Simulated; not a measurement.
# CrCl3 (C2/m): equation of state, part 4 of 4

Aim: the bulk modulus of CrCl3 (C2/m) from energies at several volumes around the relaxed one, with shape and atoms relaxed at each.

DFT PBE+U (U_eff = 3.7 eV on Cr 3d), scalar-relativistic, plane waves, PAW. The runs add the D3(BJ) dispersion term to the functional named.

### Step 5. At 1.040 of the relaxed volume

The input, input.yaml:

```yaml
crystal:
  lattice:
    - [6.0634965233, 0.0, 0.0136538456]
    - [0.0, 10.5179191529, 0.0]
    - [-1.9655250905, 0.0, 5.9023023482]
  atoms:
    - { symbol: Cr, position: [0.5, -0.3332330945, 0.0], spin: 3.12 }
    - { symbol: Cr, position: [0.5, 0.3332330945, 0.0], spin: 3.12 }
    - { symbol: Cl, position: [0.2193520315, 0.0, 0.2302889857] }
    - { symbol: Cl, position: [0.7806479685, 0.0, 0.7697110143] }
    - { symbol: Cl, position: [0.7502471566, -0.1764931097, 0.229329843] }
    - { symbol: Cl, position: [0.2497528434, 0.1764931097, 0.770670157] }
    - { symbol: Cl, position: [0.2497528434, -0.1764931097, 0.770670157] }
    - { symbol: Cl, position: [0.7502471566, 0.1764931097, 0.229329843] }
    - { symbol: Cr, position: [1.0, 0.166766897, 0.0], spin: -3.12 }
    - { symbol: Cr, position: [1.0, 0.833233103, 0.0], spin: -3.12 }
    - { symbol: Cl, position: [0.7193520229, 0.5, 0.2302889767] }
    - { symbol: Cl, position: [1.2806479771, 0.5, 0.7697110233] }
    - { symbol: Cl, position: [1.2502471543, 0.3235068798, 0.2293298442] }
    - { symbol: Cl, position: [0.7497528457, 0.6764931202, 0.7706701558] }
    - { symbol: Cl, position: [0.7497528457, 0.3235068798, 0.7706701558] }
    - { symbol: Cl, position: [1.2502471543, 0.6764931202, 0.2293298442] }
basis:
  ecutwfc: 300
  ecutrho_ratio: 4
kpoints:
  mp_grid: { grid: [4, 2, 4] }
hamiltonian:
  xc: pbe
  hubbard:
    sites:
      - { species: Cr, l: d, u_eff: 3.7, starting_ns: start.occupation_matrices }
    ns_hold: { iters: 6 }
  dispersion: d3bj
scf:
  occupations: { method: gaussian, width: 0.05 }
  lower_state_search: "off"
output:
  forces: true
  stress: true
  eigenvalues: true
  populations: true
magnetization:
  spin_polarized: true
relax:
  f_tol: 0.01
  max_steps: 40
  cell: { stress_tol: 0.1, fix: [volume] }
```

start.occupation_matrices holds the open shells' occupation matrices from the neighbouring geometry.

Command:

```sh
dft run input.yaml --threads 4 --pin off --max-ram 10240MiB --backend cpu --events-out ev --progress --plain --runs-dir out
```

Standard output:

```text
Warning: basis.ecutwfc = 300 eV is below the records' recommended 420 eV, and the density's cutoff is lower with it unless basis.ecutrho_ratio is high enough to keep the records' density cutoff: compare with a run at a higher cutoff
Warning: basis.ecutrho_ratio = 4 (ecutrho = 1200 eV) is below the records' recommended 1680 eV
Warning: RAYON_NUM_THREADS=4 ignored (pool sized by the plan → 4); use --threads N
Cr: projections on atomic orbitals take those of the free atom [Ne] 3s2 3p6 3d5 4s1, of charge +0.00 (hamiltonian.pseudopotentials.projection_atoms); the dataset's partial waves leave at most 7.0e-7 of an orbital's norm unspanned inside its sphere
Cl: projections on atomic orbitals take those of the free atom [Ne] 3s2 3p5, of charge +0.00 (hamiltonian.pseudopotentials.projection_atoms); the dataset's partial waves leave at most 2.1e-7 of an orbital's norm unspanned inside its sphere
hamiltonian.hubbard.sites[].starting_ns: atoms 0, 1, 8, 9 take their starting occupation matrices from start.occupation_matrices, whose run converged (SHA-256 )
Engine: dft, aarch64-unknown-linux-gnu
Pseudopotentials: kind: paw
Pseudopotential: Cr, paw, valence charge 14, recommended cutoff 420 eV (normal), Cr.paw
Pseudopotential: Cl, paw, valence charge 7, recommended cutoff 420 eV (normal), Cl.paw
Functional definition: PBE
  parameter kappa = 0.804
  parameter beta = 0.06672455060314922
  exchange = pbe_x(kappa = kappa, mu = beta*pi^2/3)
  correlation = pbe_c(beta = beta)
Crystal: 16 atoms, lattice volume = 376.704 Å³
Basis set: ecut = 300 eV, 4441 PW (Γ), exchange–correlation on 72×120×72 points (8 copies of the dense FFT grid, shifted against one another)
Bands: 93, of which v1, the nominal top of the filled ones, is band 70 counted from 1 (69 counted from 0)
Symmetry: 4 space group operations
Space group: P2/m (ITA 10), of the structure as read, at distance tolerance 7.2e-5 Å
Magnetic group: BNS 10.49 (UNI 56), of the structure as read, at distance tolerance 7.2e-5 Å
k-points: 20 of 32
Non-local potential: Cr, projectors of the file, l = 0: 3, l = 1: 2, l = 2: 3, l = 3: 1
Non-local potential: Cl, projectors of the file, l = 0: 2, l = 1: 2, l = 2: 2
PAW form: soft (Blöchl's): semilocal exchange-correlation on the pseudo side does not see the compensation charge
PAW one-centre angular grid: Cr, 590 points (default); XC on 64 Gauss nodes
PAW one-centre angular grid: Cl, 110 points (default); XC on 64 Gauss nodes
Initial density: superposition of atomic densities (chi_scale 0.1, normalization cell, long waves kept (reshape's long-wave potential 0.17 eV rms))
Starting moments: Σ|m| = 12.48 μB on 4 of 16 sites
Starting magnetic order: antiferromagnet; a translation exchanges its spin sublattices: spin-degenerate at every k-point
Initial wavefunctions: pseudopotential atomic-orbital guess
Functional: x = pbe(κ = 0.804, μ = 0.2195149727645171), c = pbe(β = 0.06672455060314922)
WARN: the translation (0.5, 0.5, 0) carries every atom to within crystal.symmetry.tolerance of an atom of its element with the starting moment reversed, but both spin channels are solved: site 10 translated lies 1.24e-8 (fractional; 6.34e-8 Å) from site 2 (counted from 0 in this solve's list of atoms, which can differ from the deck's where the deck declares a space group, asks for a supercell or sets defects), and one channel is solved only where every such distance is under 5.68e-14 (fractional). A two-channel solve makes about twice the Hamiltonian applications of a one-channel solve. Where the deck types every atom, coordinates typed digit for digit as the partner's plus the translation, between 0 and 1 (0.2553 and 0.7553), lie under that distance; relaxed ones, or ones converted from Cartesian, may not. crystal.symmetry.spin_inversion_symmetry: false solves both channels without this notice (see the input reference for what else it changes)
SCF iter   1: F=—  HF=-26481.383117 eV  |F-HF|=—  |Δ(HF+E_count)|=         —  Δρ=4.44e-2 (↑4.44e-2 ↓4.44e-2)  dr2=5.01e1  dr2_m=9.04e-1  M=0.000 μB ∫|m|=15.130 μB  β_m=1.00  ethr=3.10e-3  ⟨swp⟩=6.3  Hψ=14143  notcnv=0  defer=177
preconditioner: auto → Resta (q_TF=auto, 2.313 Å⁻¹)  ε∞=5.4  [insulator: Δε(μ)=0.814 eV  Ē_g=9.485 eV  σ=0.050 eV  W_gap=1.00  n_scr=82 (ndim 8)  ℏωp=19.9 eV  f_vac=0.063  D(μ)=0.00/eV (n_scr^D=0)  ε∞_Penn≈5.4]
spin=Collinear: Resta preconditioning applied to the charge; magnetization (m = ρ↑ − ρ↓) channel mixes plain (no charge-response kernel on spin).
SCF iter   2: F=—  HF=-26477.564973 eV  |F-HF|=—  |Δ(HF+E_count)|=    3.82e0  Δρ=1.96e-2 (↑1.96e-2 ↓1.96e-2)  dr2=4.16e0  dr2_m=2.86e-1  M=0.000 μB ∫|m|=14.269 μB  β_m=0.30  ethr=3.10e-3  ⟨swp⟩=3.0  Hψ=7400  notcnv=0  defer=760
SCF iter   3: F=—  HF=-26477.305718 eV  |F-HF|=—  |Δ(HF+E_count)|=   2.59e-1  Δρ=1.08e-2 (↑1.08e-2 ↓1.08e-2)  dr2=1.85e0  dr2_m=7.39e-2  M=0.000 μB ∫|m|=14.475 μB  β_m=1.00  ethr=2.97e-3  ⟨swp⟩=2.0  Hψ=4440  notcnv=0  defer=760
SCF iter   4: F=—  HF=-26477.215123 eV  |F-HF|=—  |Δ(HF+E_count)|=   9.06e-2  Δρ=3.76e-3 (↑3.76e-3 ↓3.76e-3)  dr2=1.69e-1  dr2_m=6.67e-3  M=0.000 μB ∫|m|=14.593 μB  β_m=1.00  ethr=1.32e-3  ⟨swp⟩=2.0  Hψ=5520  notcnv=0  defer=760
SCF iter   5: F=—  HF=-26477.292805 eV  |F-HF|=—  |Δ(HF+E_count)|=   7.77e-2  Δρ=4.41e-3 (↑4.41e-3 ↓4.41e-3)  dr2=2.59e-1  dr2_m=1.60e-2  M=0.000 μB ∫|m|=14.362 μB  β_m=0.30  ethr=1.20e-4  ⟨swp⟩=2.0  Hψ=5920  notcnv=0  defer=760
SCF iter   6: F=—  HF=-26477.305184 eV  |F-HF|=—  |Δ(HF+E_count)|=   1.24e-2  Δρ=1.24e-3 (↑1.24e-3 ↓1.24e-3)  dr2=1.27e-2  dr2_m=2.04e-3  M=0.000 μB ∫|m|=14.414 μB  β_m=1.00  ethr=1.20e-4  ⟨swp⟩=2.1  Hψ=5094  notcnv=0  defer=760
SCF iter   7: F=—  HF=-26477.342373 eV  |F-HF|=—  |Δ(HF+E_count)|=   3.72e-2  Δρ=1.47e-3 (↑1.47e-3 ↓1.47e-3)  dr2=3.36e-2  dr2_m=8.44e-4  M=0.000 μB ∫|m|=14.441 μB  β_m=1.00  ethr=9.11e-6  ⟨swp⟩=2.0  Hψ=6976  notcnv=0  defer=760
Mixer restart at iter 7: flushing history
SCF iter   8: F=—  HF=-26477.350028 eV  |F-HF|=—  |Δ(HF+E_count)|=         —  Δρ=3.25e-4 (↑3.25e-4 ↓3.25e-4)  dr2=1.39e-3  dr2_m=7.89e-5  M=0.000 μB ∫|m|=14.401 μB  β_m=0.30  ethr=9.11e-6  ⟨swp⟩=2.0  Hψ=5738  notcnv=0  defer=760
SCF iter   9: F=—  HF=-26477.356139 eV  |F-HF|=—  |Δ(HF+E_count)|=   6.11e-3  Δρ=2.52e-4 (↑2.52e-4 ↓2.52e-4)  dr2=1.29e-4  dr2_m=1.88e-4  M=0.000 μB ∫|m|=14.383 μB  β_m=0.30  ethr=9.91e-7  ⟨swp⟩=2.5  Hψ=5204  notcnv=0  defer=760
Mixer restart at iter 9: flushing history
spin-set hold released at iteration 9 (site moments contracting): the magnetisation degrees of freedom join the quasi-Newton model from the next iteration; the mixer history was flushed
SCF iter  10: F=—  HF=-26477.359387 eV  |F-HF|=—  |Δ(HF+E_count)|=   3.25e-3  Δρ=2.24e-4 (↑2.24e-4 ↓2.24e-4)  dr2=9.89e-5  dr2_m=1.54e-4  M=0.000 μB ∫|m|=14.374 μB  β_m=0.65  ethr=9.23e-8  ⟨swp⟩=2.0  Hψ=5641  notcnv=0  defer=760
SCF iter  11: F=—  HF=-26477.362979 eV  |F-HF|=—  |Δ(HF+E_count)|=   3.59e-3  Δρ=8.88e-5 (↑8.88e-5 ↓8.87e-5)  dr2=1.82e-5  dr2_m=2.23e-5  M=0.000 μB ∫|m|=14.344 μB  β_m=0.81  ethr=7.07e-8  ⟨swp⟩=2.0  Hψ=5762  notcnv=0  defer=760
SCF iter  12: F=—  HF=-26477.363034 eV  |F-HF|=—  |Δ(HF+E_count)|=   5.56e-5  Δρ=1.00e-4 (↑1.00e-4 ↓1.00e-4)  dr2=7.45e-5  dr2_m=2.11e-5  M=0.000 μB ∫|m|=14.333 μB  β_m=0.90  ethr=1.30e-8  ⟨swp⟩=2.0  Hψ=5760  notcnv=0  defer=760
SCF iter  13: F=—  HF=-26477.363049 eV  |F-HF|=—  |Δ(HF+E_count)|=   1.41e-5  Δρ=2.49e-5 (↑2.49e-5 ↓2.49e-5)  dr2=1.03e-5  dr2_m=1.32e-7  M=0.000 μB ∫|m|=14.326 μB  β_m=0.80  ethr=1.30e-8  ⟨swp⟩=2.0  Hψ=5762  notcnv=0  defer=760
SCF iter  14: F=—  HF=-26477.363047 eV  |F-HF|=—  |Δ(HF+E_count)|=   1.12e-6  Δρ=4.82e-6 (↑4.82e-6 ↓4.82e-6)  dr2=4.46e-7  dr2_m=1.07e-8  M=0.000 μB ∫|m|=14.324 μB  β_m=0.89  ethr=7.39e-9  ⟨swp⟩=2.3  Hψ=5366  notcnv=0  defer=760
SCF iter  15: F=-26477.363047 eV  HF=-26477.363047 eV  |F-HF|=3.03e-9  |Δ(HF+E_count)|=   1.52e-8  Δρ=4.82e-7 (↑4.82e-7 ↓4.75e-7)  dr2=2.04e-9  dr2_m=3.72e-10  M=0.000 μB ∫|m|=14.323 μB  ethr=7.14e-11  ⟨swp⟩=13.5  Hψ=19622  notcnv=0
SCF 1 converged in 15 iterations: F = -26477.363047 eV  dr2 = 2.04e-9
relax step   1: F+E_penalty+E_count = -26477.36304741 eV  Δ(F+E_penalty+E_count) = +0.000e0 eV  max|allowed force component| = 1.315e-1 eV/Å  Δτ_max = 0.0000 Å  P = -1.379 GPa  Ω = 376.704 Å³  fix = [volume]  reactions: volume -1.379 GPa  (15 SCF iters, dr2 threshold 1.00e-7 eV, accepted)
[... 22 lines left out ...]
relax step   2: F+E_penalty+E_count = -26477.37945333 eV  Δ(F+E_penalty+E_count) = -1.641e-2 eV  max|allowed force component| = 1.561e-2 eV/Å  Δτ_max = 0.0179 Å  P = -0.710 GPa  Ω = 376.704 Å³  energy of the carried Pulay correction = +3.369e-15 eV  fix = [volume]  reactions: volume -0.710 GPa  (12 SCF iters, dr2 threshold 1.08e-6 eV, accepted)
[... 37 lines left out ...]
relax step   4: F+E_penalty+E_count = -26477.37992326 eV  Δ(F+E_penalty+E_count) = -4.444e-4 eV  max|allowed force component| = 1.778e-3 eV/Å  Δτ_max = 0.0042 Å  P = -0.669 GPa  Ω = 376.704 Å³  energy of the carried Pulay correction = -1.684e-15 eV  fix = [volume]  reactions: volume -0.669 GPa  (12 SCF iters, dr2 threshold 1.02e-8 eV, accepted)
[... 40 lines left out ...]
relax step   6: F+E_penalty+E_count = -26477.38398465 eV  Δ(F+E_penalty+E_count) = -6.417e-4 eV  max|allowed force component| = 2.401e-3 eV/Å  Δτ_max = 0.0029 Å  P = -0.610 GPa  Ω = 376.704 Å³  energy of the carried Pulay correction = -1.585e-5 eV  fix = [volume]  reactions: volume -0.610 GPa  (12 SCF iters, dr2 threshold 6.05e-8 eV, accepted)
[... 18 lines left out ...]
relax step   7: F+E_penalty+E_count = -26477.38099643 eV  Δ(F+E_penalty+E_count) = +2.988e-3 eV  max|allowed force component| = 2.243e-3 eV/Å  Δτ_max = 0.0000 Å  P = -0.610 GPa  Ω = 376.704 Å³  fix = [volume]  reactions: volume -0.610 GPa  stress off target by 9.28e-2 GPa on what of the cell is left free  SCF on the basis re-selected at this cell (its energy is not comparable with the rows above)  (12 SCF iters)
[... 1 line left out ...]
SCF converged after 12 iterations
Magnetization: 0.0000 μB (70.0000 up, 70.0000 down)
Absolute magnetization: 14.2014 μB (∫|ρ↑−ρ↓|, with the PAW one-centre terms)
Spin contamination: 6.3471 ħ² per cell (⟨S²⟩ above its minimum at these occupations)
Per-site moments (μB) at R_I (Å): [(2.843306952148291, 0.9793133758701739), (2.843306952148291, 0.9793133758701739), (0.0678301377801784, 0.9796848202566232), (0.06783013778017837, 0.9796848202566235), (-0.0018188609088816625, 0.9793133690205691), (-0.0018188609088816998, 0.9793133690205696), (-0.001818860908881889, 0.9793133690205696), (-0.0018188609088816967, 0.9793133690205691), (-2.8433068973256095, 0.9793133690205691), (-2.843306897325609, 0.9793133690205691), (-0.06783015103642659, 0.9796848300571637), (-0.0678301510364268, 0.9796848300571639), (0.0018188505129040425, 0.9793133758701739), (0.0018188505129041823, 0.9793133758701749), (0.0018188505129043563, 0.9793133758701749), (0.001818850512904063, 0.9793133758701739)]
Free energy (F): -26477.380996 eV
Harris-Foulkes:  -26477.380996 eV  (|F-HF|=2.18e-11)
Internal energy: -26477.380996 eV  (E = F + TS)
E sigma→0 (E₀):  -26477.380996 eV
Fermi energy:    3.868006 eV
--- Per-component energies (eV) ---
  E_band       = -1690.849983
  E_kinetic    = 3287.596411
  E_local      = -13978.377119  (includes V_loc(G=0)·N_el)
  E_nonlocal   = 675.481022
  E_hartree    = 5724.854804
  E_xc         = -1835.030187
  E_vxc        = -2164.227374  (∫ρ·V_xc dr)
  E_hubbard    = 7.877373  (on-site DFT+U / exact-exchange correction)
  E_vhub       = -17.386574  (the Hubbard potential's part of the band-sum identity)
  E_paw        = -12705.257577  (= ΣΔE_a)
  E_vpaw       = -943.661425  (= ΣTr[D̂ρ^β])
  E_aug_tail   = 0.013450  (compensation charges beyond the density's cutoff)
  E_ewald      = -7650.726362
  E_disp       = -3.812811  (pairwise vdW)
  E_smearing   = -0.000000  (= −TS)
  E_closure    = -0.000000  (closes the sum)
  Σ components = -26477.380996   (vs F -26477.380996, Δ=0.00e0)
--- Specified on-site occupations, and those of the state reported ---
  electrons in the specified blocks: 17.9305 specified, 17.9142 found
  site 8 (l=d) ↑: largest change of an orbital's occupation 0.0013; electrons 0.6745 specified, 0.6706 found; spectral distance 0.0020
  site 9 (l=d) ↑: largest change of an orbital's occupation 0.0013; electrons 0.6745 specified, 0.6706 found; spectral distance 0.0020
  site 1 (l=d) ↓: largest change of an orbital's occupation 0.0013; electrons 0.6745 specified, 0.6706 found; spectral distance 0.0020
  site 0 (l=d) ↓: largest change of an orbital's occupation 0.0013; electrons 0.6745 specified, 0.6706 found; spectral distance 0.0020
  site 8 (l=d) ↓: largest change of an orbital's occupation 0.0004; electrons 3.8081 specified, 3.8080 found; spectral distance 0.0002
  site 9 (l=d) ↓: largest change of an orbital's occupation 0.0004; electrons 3.8081 specified, 3.8080 found; spectral distance 0.0002
  site 0 (l=d) ↑: largest change of an orbital's occupation 0.0004; electrons 3.8081 specified, 3.8080 found; spectral distance 0.0002
  site 1 (l=d) ↑: largest change of an orbital's occupation 0.0004; electrons 3.8081 specified, 3.8080 found; spectral distance 0.0002
--- Forces (eV/Å), atoms counted from 1 ---
  atom   1  Cr    -0.00000000     0.00066434    -0.00000000
  atom   2  Cr     0.00000000    -0.00066434     0.00000000
  atom   3  Cl    -0.00011801     0.00000000     0.00114116
  atom   4  Cl     0.00011801    -0.00000000    -0.00114116
  atom   5  Cl     0.00024925    -0.00087934     0.00224298
  atom   6  Cl    -0.00024925     0.00087934    -0.00224298
  atom   7  Cl    -0.00024925    -0.00087934    -0.00224298
  atom   8  Cl     0.00024925     0.00087934     0.00224298
  atom   9  Cr    -0.00000000     0.00066459    -0.00000000
  atom  10  Cr     0.00000000    -0.00066459     0.00000000
  atom  11  Cl    -0.00011800     0.00000000     0.00114108
  atom  12  Cl     0.00011800    -0.00000000    -0.00114108
  atom  13  Cl     0.00024951    -0.00087919     0.00224300
  atom  14  Cl    -0.00024951     0.00087919    -0.00224300
  atom  15  Cl    -0.00024951    -0.00087919    -0.00224300
  atom  16  Cl     0.00024951     0.00087919     0.00224300
  max |Σ_I F_I| component: 4.34e-19 eV/Å
--- Stress (GPa, compression-positive) ---
       -0.655516       0.000000      -0.001758
        0.000000      -0.657764       0.000000
       -0.001767       0.000000      -0.517486
  P = ⅓ Tr σ = -0.6103 GPa (-6.103 kbar)
--- Band table (eV; the first three rows and the last of 40) ---
[... 4 lines left out ...]
Occupation matrices written to <dir>
--- Relaxed structure (5 steps of the walk, 5 accepted, 2 SCFs on fresh bases) ---
  F+E_penalty+E_count = -26477.38099643 eV   max|allowed force component| = 2.243e-3 eV/Å   (the final SCF, on the basis selected at the relaxed cell)
  cell:  # Å, volume = 376.7038 Å³
    - [6.044662848449954, 0.0, 0.015920919138607117]
    - [0.0, 10.482941218795894, 0.0]
    - [-1.9572975357596682, 0.0, 5.939747064235575]
  atoms:
    - { symbol: Cr, position: [0.5, -0.33324067847969535, 0.0] }
    - { symbol: Cr, position: [0.5, 0.33324067847969535, 0.0] }
    - { symbol: Cl, position: [0.21725224097263834, 1.2885179054007184e-21, 0.22718355487590702] }
    - { symbol: Cl, position: [0.7827477590273617, 1.2885179054007184e-21, 0.7728164451240928] }
    - { symbol: Cl, position: [0.7497267401551424, -0.17701816372293516, 0.22645672070415998] }
    - { symbol: Cl, position: [0.2502732598448578, 0.17701816372293516, 0.77354327929584] }
    - { symbol: Cl, position: [0.2502732598448578, -0.17701816372293516, 0.77354327929584] }
    - { symbol: Cl, position: [0.7497267401551424, 0.17701816372293516, 0.22645672070415998] }
    - { symbol: Cr, position: [1.0, 0.16675931652868684, 0.0] }
    - { symbol: Cr, position: [1.0, 0.8332406834713132, 0.0] }
    - { symbol: Cl, position: [0.7172522347277736, 0.5, 0.2271835545403225] }
    - { symbol: Cl, position: [1.2827477652722268, 0.5, 0.7728164454596771] }
    - { symbol: Cl, position: [1.2497267351081736, 0.3229818313428773, 0.22645671900171402] }
    - { symbol: Cl, position: [0.7502732648918269, 0.6770181686571227, 0.7735432809982861] }
    - { symbol: Cl, position: [0.7502732648918269, 0.3229818313428773, 0.7735432809982861] }
    - { symbol: Cl, position: [1.2497267351081736, 0.6770181686571227, 0.22645671900171402] }
--- Löwdin populations: 16 sites ---
  site symbol       q [e]    m [muB]
     0     Cr     12.9368     3.1589
     1     Cr     12.9368     3.1589
     2     Cl      7.2883     0.0778
     3     Cl      7.2883     0.0778
     4     Cl      7.2910    -0.0008
     5     Cl      7.2910    -0.0008
     6     Cl      7.2910    -0.0008
     7     Cl      7.2910    -0.0008
     8     Cr     12.9368    -3.1589
     9     Cr     12.9368    -3.1589
    10     Cl      7.2883    -0.0778
    11     Cl      7.2883    -0.0778
    12     Cl      7.2910     0.0008
    13     Cl      7.2910     0.0008
    14     Cl      7.2910     0.0008
    15     Cl      7.2910     0.0008
  spilling = 0.005512 (of n_electrons = 140.000000)
```

Run time: 6.6 min. Hardware: 4 threads of Arm Neoverse N1, shared host; peak memory 1.3 GiB.

How the relaxation went:

| step | energy from step 1 (meV/atom) | largest force component (eV/Å) | pressure (GPa) | volume (Å³/atom) |
| --- | --- | --- | --- | --- |
| 1 | 0.0 | 0.132 | -1.38 | 23.544 |
| 2 | -1.0 | 0.016 | -0.71 | 23.544 |
| 3 | -1.0 | 0.013 | -0.64 | 23.544 |
| 4 | -1.1 | 0.002 | -0.67 | 23.544 |
| 5 | -1.3 | 0.002 | -0.65 | 23.544 |
| 6 | -1.3 | 0.002 | -0.61 | 23.544 |
| 7 | -1.1 | 0.002 | -0.61 | 23.544 |

Step 1 is the start. Step 5 repeats a cell on a basis chosen anew, so the energy can jump there without a move. Step 7 repeats the geometry before it on a plane-wave basis chosen anew for the final cell, which shifts the energy by +0.2 meV/atom.

Result: volume 23.544 Å³/atom, pressure -0.61 GPa, mesh gap 2.31 eV, moments in the atoms' spheres Cr 2.84, -2.84; Cl 0.07, -0.07 μB.

### Step 6. The fit

Energies have the smearing extrapolated to zero and count from the lowest point.

| volume (Å³/atom) | energy (meV/atom) | pressure (GPa) | gap (eV) | moment of atom 1 (μB) |
| --- | --- | --- | --- | --- |
| 21.733 | 2.01 | 0.91 | 2.31 | 2.82 |
| 22.186 | 0.35 | 0.43 | 2.31 | 2.82 |
| 22.638 | 0.00 | 0.00 | 2.31 | 2.83 |
| 23.091 | 0.71 | -0.35 | 2.32 | 2.84 |
| 23.544 | 1.73 | -0.61 | 2.31 | 2.84 |

volume (Å³/atom), energy (meV/atom) and a bar:
```
    21.73        2.0 ##############################
    22.19        0.3 #####
    22.64        0.0 
    23.09        0.7 ###########
    23.54        1.7 ##########################
```

### Step 7. What came out

This closing draws on all 4 parts.

| quantity | value |
| --- | --- |
| fit | poor, no modulus quoted |

What this shows: These are values at 0 K without zero-point motion. Open d and f shells can converge to several self-consistent states; these numbers belong to the ones reached here.

These runs use a low cutoff (300 eV) and a coarse mesh on purpose, to show what cheap settings give: their numbers aren't properties of the material.
